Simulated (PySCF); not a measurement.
**TeN: the SCF solver's settings**

Aim: find out which solver settings change the answer for TeN.

Program: PySCF 2.14.0. Level of theory: each script names its method and basis. These are calculated values, not measurements.

5 further runs of the same task are left out: 2 for a known fault of the program, 3 that didn't finish.

## 1. The system as given

TeN: 2 atoms, charge 0, spin multiplicity 2.

Bond lengths: Te1–N2 1.778 Å.

## 2. Base script

Contents of input.py:

```python
from pyscf import gto, scf, mp

mol = gto.M(
    atom='Te 0 0 0; N 0 0 1.778',
    basis='lanl2dz',
    ecp={'Te': 'lanl2dz'},
    charge=0,
    spin=1,
    verbose=3,
)
mf = scf.UHF(mol)
mf.kernel()
mp.MP2(mf, frozen=1).kernel()
mf.dip_moment()
print('orbital energies (hartree):', [e[max(0, n-3):n+3].round(4) for e, n in zip(mf.mo_energy, mol.nelec)])
```

On the command line:

```
python input.py
```

Its log is not repeated here.

Base result: E(SCF) = -62.156462 Eh, E(MP2) − E(SCF) = -0.15427 Eh, ⟨S²⟩ = 0.781, μ = 2.91 D (of the SCF density).

The bond length is a typed value, not an optimised one.

## 3. Convergence threshold 0.001 hartree

Variant 1 changes convergence threshold: default → 0.001 hartree.

Edit input.py of step 2 so:

```diff
@@ -11,2 +11,3 @@
 mf = scf.UHF(mol)
+mf.conv_tol = 0.001
 mf.kernel()
```

On the command line:

```
python input.py
```

Log:

```text
WARN: HOMO 0.000766762740851079 >= LUMO 0.000766762740851079

converged SCF energy = -62.1581284905179  <S^2> = 0.77537487  2S+1 = 2.0252159
E(UMP2) = -62.3177062028996  E_corr = -0.159577712381697
E(SCS-UMP2) = -62.3107003453246  E_corr = -0.152571854806759
Dipole moment(X, Y, Z, Debye): -0.00000, -0.00000, -2.91694
orbital energies (hartree): [array([-0.4895, -0.4233, -0.3273, -0.021 ,  0.1121,  0.4498]), array([-0.4564, -0.4022, -0.3707,  0.0115,  0.06  ,  0.126 ])]
```

It took 1.4 s on 1 thread, shared host.

The convergence threshold (0.001 hartree) was meant as a poor choice, so the numbers below may not describe TeN as the base run means it. Result: E(SCF) = -62.158128 Eh, E(MP2) − E(SCF) = -0.15958 Eh, ⟨S²⟩ = 0.775, μ = 2.92 D (of the SCF density).

## 4. DIIS space 2

Variant 2 changes DIIS space: default → 2.

Edit input.py of step 2 so:

```diff
@@ -11,2 +11,3 @@
 mf = scf.UHF(mol)
+mf.diis_space = 2
 mf.kernel()
```

On the command line:

```
python input.py
```

Log:

```text
WARN: HOMO 0.000766762740851079 >= LUMO 0.000766762740851079

converged SCF energy = -62.1891912981652  <S^2> = 1.4468383  2S+1 = 2.6052549
E(UMP2) = -62.2798307908557  E_corr = -0.0906394926904921
E(SCS-UMP2) = -62.2756651841439  E_corr = -0.086473885978708
Dipole moment(X, Y, Z, Debye): -0.00000, -0.00000, -2.48643
orbital energies (hartree): [array([-0.5523, -0.4878, -0.3087, -0.0202,  0.1197,  0.4599]), array([-0.4223, -0.4184, -0.3773,  0.1019,  0.1098,  0.1303])]
```

Wall time 1.5 s (1 thread, shared host).

This run: E(SCF) = -62.189191 Eh (-0.8906 eV from the base), E(MP2) − E(SCF) = -0.09064 Eh, ⟨S²⟩ = 1.447, μ = 2.49 D (of the SCF density).

⟨S²⟩ = 1.45 against 0.75 for a pure state: the determinant is spin-contaminated.

## 5. Damping 0.95

Variant 3 changes damping: none → 0.95.

Edit input.py of step 2 so:

```diff
@@ -11,2 +11,4 @@
 mf = scf.UHF(mol)
+mf.damp = 0.95
+mf.diis_start_cycle = 8
 mf.kernel()
```

On the command line:

```
python input.py
```

Log:

```text
WARN: HOMO 0.000766762740851079 >= LUMO 0.000766762740851079

converged SCF energy = -62.156462411329  <S^2> = 0.78079896  2S+1 = 2.0305654
E(UMP2) = -62.310733329133  E_corr = -0.154270917803986
E(SCS-UMP2) = -62.3045466354976  E_corr = -0.148084224168585
Dipole moment(X, Y, Z, Debye): -0.00000, -0.00000, -2.90629
orbital energies (hartree): [array([-0.4884, -0.4162, -0.3252, -0.0094,  0.1115,  0.444 ]), array([-0.4557, -0.4167, -0.3692, -0.0093,  0.0774,  0.1269])]
```

Run time: 1.4 s. Hardware: 1 thread, shared host.

Outcome: E(SCF) = -62.156462 Eh (no change), E(MP2) − E(SCF) = -0.15427 Eh, ⟨S²⟩ = 0.781, μ = 2.91 D (of the SCF density).

The script also starts DIIS later, which adds to the count of cycles.

## 6. Convergence threshold 1e-05 hartree

Variant 4 changes convergence threshold: default → 1e-05 hartree.

Edit input.py of step 2 so:

```diff
@@ -11,2 +11,3 @@
 mf = scf.UHF(mol)
+mf.conv_tol = 1e-05
 mf.kernel()
```

On the command line:

```
python input.py
```

Log:

```text
WARN: HOMO 0.000766762740851079 >= LUMO 0.000766762740851079

converged SCF energy = -62.1564623592631  <S^2> = 0.78107081  2S+1 = 2.0308331
E(UMP2) = -62.3106951834999  E_corr = -0.154232824236826
E(SCS-UMP2) = -62.3045105323625  E_corr = -0.148048173099387
Dipole moment(X, Y, Z, Debye): -0.00000, -0.00000, -2.90554
orbital energies (hartree): [array([-0.4884, -0.4162, -0.3252, -0.0093,  0.1115,  0.444 ]), array([-0.4556, -0.4167, -0.3692, -0.0093,  0.0775,  0.1269])]
```

Wall time 1.4 s (1 thread, shared host).

This run: E(SCF) = -62.156462 Eh (no change), E(MP2) − E(SCF) = -0.15423 Eh, ⟨S²⟩ = 0.781, μ = 2.91 D (of the SCF density).

## 7. Side by side

```
                                              run  E(SCF) (hartree)  from base (eV)  SCF dipole (D)                           after the SCF
                                             base        -62.156462               0            2.91  MP2 correlation -4.198 eV, core frozen
convergence threshold 0.001 hartree (poor choice)        -62.158128  not comparable            2.92  MP2 correlation -4.342 eV, core frozen
                                     DIIS space 2        -62.189191         -0.8906            2.49  MP2 correlation -2.466 eV, core frozen
                                     damping 0.95        -62.156462          0.0000            2.91  MP2 correlation -4.198 eV, core frozen
              convergence threshold 1e-05 hartree        -62.156462          0.0000            2.91  MP2 correlation -4.197 eV, core frozen
```

Wall time on 1 thread, shared host, start-up included: base 1.4 s; convergence threshold 0.001 hartree (poor choice) 1.4 s; DIIS space 2 1.5 s; damping 0.95 1.4 s; convergence threshold 1e-05 hartree 1.4 s.

In words: With damping 0.95 or convergence threshold 1e-05 hartree the SCF ends at the base energy. With DIIS space 2 the SCF ends in another solution, 0.89 eV lower: the path to self-consistency decides the state here. Rows marked «poor choice» come from settings spoiled on purpose.
